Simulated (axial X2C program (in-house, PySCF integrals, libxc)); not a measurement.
**RuB: EOM-EA-CCSD levels**

Wanted for RuB: EOM-EA-CCSD levels, at the two-component level.

The runs use an in-house X2C program for linear molecules on PySCF integrals; two-component X2C with atomic mean-field terms, Ru dyall-acv3z, B dyall-av3z.

All values are calculated.

## 1. Set-up

Contents of task.json:

```json
{"zs": [44, 5], "q": 0, "bas": ["dyall-acv3z", "dyall-av3z"], "r0": 2.1, "eom": "ea", "thr": -2.0, "nmax": 92, "grid": [1, 0.96, 1.045, 0.92, 1.09, 1.15]}
```

Keys: zs atomic numbers; q charge; bas basis sets; r0 starting distance in Å; eom kind of EOM run; thr threshold in hartree for freezing inner shells (an s shell follows its p shell); nmax most natural virtual spinors; grid distances as factors.

On the command line:

```sh
$ python soeom.py task.json out
```

Nuclei are Gaussian, cores are contracted, and the Gaunt term is on.

## 2. EOM-EA-CCSD at 1.762 Å

Reference: the closed shell RuB⁺; 10 electrons correlated, 92 virtual spinors; roots sought by Ω: 1/2: 5, 3/2: 4, 5/2: 2, 7/2: 1.

Output:

```text
two-component X2C + atomic mean field  HF
basis functions 217  fitting functions 1048  grid points 5076
iter        total energy     max residual
   1      -4550.484129191     3.01e-01
   2      -4550.507176733     5.48e-03
   3      -4550.508124010     6.20e-03
   4      -4550.508991981     1.60e-03
   5      -4550.509191582     7.05e-04
   6      -4550.509268156     6.24e-04
   7      -4550.509296314     3.83e-04
   8      -4550.509305196     1.43e-04
   9      -4550.509307536     4.14e-05
  10      -4550.509307664     1.01e-05
  11      -4550.509307672     3.66e-06
  12      -4550.509307673     1.36e-06
converged
one-electron -6392.21747060  Coulomb 1913.88217609  exact exchange -136.00687710  xc functional 0.00000000  nuclear repulsion 66.07206947  atomic mean-field constant -2.23920554
correlated 10  virtual 320  natural virtual 92  E(MP2) -0.364695076  MP2 remainder -0.047258747
iter   CCSD correlation   residual
   1     -0.284146574   2.55e-01
   2     -0.302039359   1.52e-01
   3     -0.307993686   6.31e-02
   4     -0.309932677   4.07e-02
   5     -0.312042478   3.04e-02
   6     -0.312889299   2.15e-02
   7     -0.313897511   1.59e-02
   8     -0.314683966   8.92e-03
   9     -0.314687779   4.69e-03
  10     -0.314895176   2.55e-03
  11     -0.314846186   1.43e-03
  12     -0.314856772   6.72e-04
  13     -0.314864934   3.62e-04
  14     -0.314867964   2.16e-04
  15     -0.314872055   1.13e-04
  16     -0.314872883   5.82e-05
  17     -0.314872464   3.39e-05
  18     -0.314872974   2.25e-05
  19     -0.314872584   1.58e-05
  20     -0.314872951   1.01e-05
  21     -0.314872858   5.58e-06
  22     -0.314872919   3.16e-06
  23     -0.314872912   1.77e-06
(T) -0.028061087  T1 0.0479  D1 0.0693  max T2 0.238
EOM-EA-CCSD roots
2*Omega      energy/Eh   energy/eV  one-particle weight
    1      -0.24965009     -6.7933      0.942
    1      -0.19328492     -5.2596      0.949
    1      -0.16328014     -4.4431      0.006
    1      -0.14225245     -3.8709      0.917
    1      -0.12342057     -3.3584      0.000
    3      -0.18502355     -5.0347      0.938
    3      -0.17623171     -4.7955      0.000
    3      -0.13731901     -3.7366      0.000
    3      -0.11193709     -3.0460      0.019
    5      -0.28189347     -7.6707      0.886
    5      -0.12223697     -3.3262      0.000
    7      -0.13552834     -3.6879      0.000
```

T1 in the output is the amplitude norm over the root of the electron number; divide by √2 for the Lee–Taylor value.

| Ω | binding energy (eV) | above lowest (cm⁻¹) | spinor | weight |
| --- | --- | --- | --- | --- |
| 5/2 | 7.671 | 0 | 96% Ru dδ | 0.89 |
| 1/2 | 6.793 | 7080 | 40% Ru sσ, 38% B pσ, 12% Ru pσ | 0.94 |
| 1/2 | 5.260 | 19450 | 46% B pπ, 41% Ru pπ, 8% Ru dπ | 0.95 |
| 3/2 | 5.035 | 21260 | 45% B pπ, 40% Ru pπ, 10% Ru dπ | 0.94 |
| 1/2 | 3.871 | 30650 | 31% Ru pσ, 29% B pσ, 16% Ru dσ | 0.92 |

Run time: 28 s. Hardware: 1 thread of Arm Neoverse N1, shared host; peak memory 0.69 GiB.

## 3. EOM-EA-CCSD at 1.692 Å

| Ω | binding energy (eV) | above lowest (cm⁻¹) | spinor | weight |
| --- | --- | --- | --- | --- |
| 5/2 | 7.764 | 0 | 95% Ru dδ | 0.89 |
| 1/2 | 6.757 | 8130 | 39% Ru sσ, 36% B pσ, 15% Ru pσ | 0.94 |
| 1/2 | 5.221 | 20520 | 44% Ru pπ, 44% B pπ, 8% Ru dπ | 0.95 |
| 3/2 | 4.985 | 22420 | 43% Ru pπ, 43% B pπ, 10% Ru dπ | 0.94 |
| 1/2 | 3.709 | 32710 | 29% Ru pσ, 29% B pσ, 18% Ru dσ | 0.92 |

Run time: 29 s. Hardware: 1 thread of Arm Neoverse N1, shared host; peak memory 0.73 GiB.

## 4. EOM-EA-CCSD at 1.841 Å

| Ω | binding energy (eV) | above lowest (cm⁻¹) | spinor | weight |
| --- | --- | --- | --- | --- |
| 5/2 | 7.563 | 0 | 96% Ru dδ | 0.88 |
| 1/2 | 6.826 | 5940 | 41% Ru sσ, 38% B pσ, 10% Ru pσ | 0.94 |
| 1/2 | 5.303 | 18230 | 50% B pπ, 38% Ru pπ, 8% Ru dπ | 0.95 |
| 3/2 | 5.093 | 19920 | 49% B pπ, 36% Ru pπ, 10% Ru dπ | 0.94 |
| 1/2 | 4.023 | 28550 | 34% Ru pσ, 29% B pσ, 14% Ru dσ | 0.91 |

It took 33 s on 1 thread of Arm Neoverse N1, shared host; peak memory 0.73 GiB.

## 5. EOM-EA-CCSD at 1.621 Å

| Ω | binding energy (eV) | above lowest (cm⁻¹) | spinor | weight |
| --- | --- | --- | --- | --- |
| 5/2 | 7.858 | 0 | 94% Ru dδ | 0.90 |
| 1/2 | 6.714 | 9230 | 38% Ru sσ, 35% B pσ, 17% Ru pσ | 0.95 |
| 1/2 | 5.181 | 21590 | 46% Ru pπ, 41% B pπ, 7% Ru dπ | 0.95 |
| 3/2 | 4.937 | 23560 | 46% Ru pπ, 40% B pπ, 9% Ru dπ | 0.94 |
| 1/2 | 3.522 | 34970 | 28% B pσ, 26% Ru pσ, 20% Ru dσ | 0.93 |

Wall time 31 s (1 thread of Arm Neoverse N1, shared host); peak memory 0.75 GiB.

## 6. EOM-EA-CCSD at 1.921 Å

| Ω | binding energy (eV) | above lowest (cm⁻¹) | spinor | weight |
| --- | --- | --- | --- | --- |
| 5/2 | 7.449 | 0 | 97% Ru dδ | 0.87 |
| 1/2 | 6.850 | 4830 | 43% Ru sσ, 39% B pσ, 8% Ru pσ | 0.94 |
| 1/2 | 5.344 | 16970 | 53% B pπ, 35% Ru pπ, 7% Ru dπ | 0.94 |
| 3/2 | 5.152 | 18530 | 52% B pπ, 33% Ru pπ, 10% Ru dπ | 0.94 |
| 1/2 | 4.143 | 26670 | 36% Ru pσ, 29% B pσ, 13% Ru sσ | 0.88 |

It took 36 s on 1 thread of Arm Neoverse N1, shared host; peak memory 0.75 GiB.

## 7. EOM-EA-CCSD at 2.026 Å

| Ω | binding energy (eV) | above lowest (cm⁻¹) | spinor | weight |
| --- | --- | --- | --- | --- |
| 5/2 | 7.291 | 0 | 97% Ru dδ | 0.86 |
| 1/2 | 6.868 | 3410 | 44% Ru sσ, 38% B pσ, 7% Ru dσ | 0.93 |
| 1/2 | 5.391 | 15320 | 58% B pπ, 31% Ru pπ, 7% Ru dπ | 0.94 |
| 3/2 | 5.228 | 16640 | 58% B pπ, 29% Ru pπ, 9% Ru dπ | 0.93 |
| 1/2 | 4.257 | 24470 | 38% Ru pσ, 28% B pσ, 14% Ru sσ | 0.82 |

Wall time 38 s (1 thread of Arm Neoverse N1, shared host); peak memory 0.75 GiB.

## 8. Curves of the states

Energies in eV from the lowest point of the lowest state; states are followed by energy order within each Ω.

| R (Å) | (1)Ω=5/2 | (1)Ω=1/2 | (2)Ω=1/2 | (1)Ω=3/2 | (4)Ω=1/2 |
| --- | --- | --- | --- | --- | --- |
| 1.621 | 0.1009 | 1.2448 | 2.7775 | 3.0223 | 4.4372 |
| 1.692 | 0.0000 | 1.0075 | 2.5440 | 2.7798 | 4.0560 |
| 1.762 | 0.0771 | 0.9545 | 2.4883 | 2.7131 | 3.8770 |
| 1.841 | 0.3130 | 1.0496 | 2.5727 | 2.7826 | 3.8530 |
| 1.921 | 0.6537 | 1.2528 | 2.7582 | 2.9509 | 3.9600 |
| 2.026 | 1.1898 | 1.6123 | 3.0893 | 3.2523 | 4.2235 |

Constants where the minimum is well bracketed (masses 101.904 and 11.009 u):

| state | Te (cm⁻¹) | Re (Å) | ωe (cm⁻¹) |
| --- | --- | --- | --- |
| (1)Ω=5/2 | 0 | 1.693 | 983 |
| (1)Ω=1/2 | 7680 | 1.751 | 873 |
| (2)Ω=1/2 | 20060 | 1.754 | 844 |
| (1)Ω=3/2 | 21880 | 1.761 | 825 |
| (4)Ω=1/2 | 31000 | 1.813 | 808 |

## 9. What came out

| quantity | value |
| --- | --- |
| lowest root at 1.762 Å | Ω = 5/2, 7.671 eV |
| next root | Ω = 1/2, about 7080 cm⁻¹ higher |
| T1 of the reference | 0.034 |
| lowest state, Re and ωe | 1.693 Å, 983 cm⁻¹ |

The added electron is bound by 7.67 eV in a spinor of 96% Ru dδ. Errors of 0.1 to 0.3 eV are usual at this size, and roots led by higher excitations are left out, so the list is incomplete, and low states of that kind can be missing. The reference has multireference character, which lowers the reliability. The bond is 0.041 Å shorter than in the closed-shell reference at CCSD (1.734 Å).
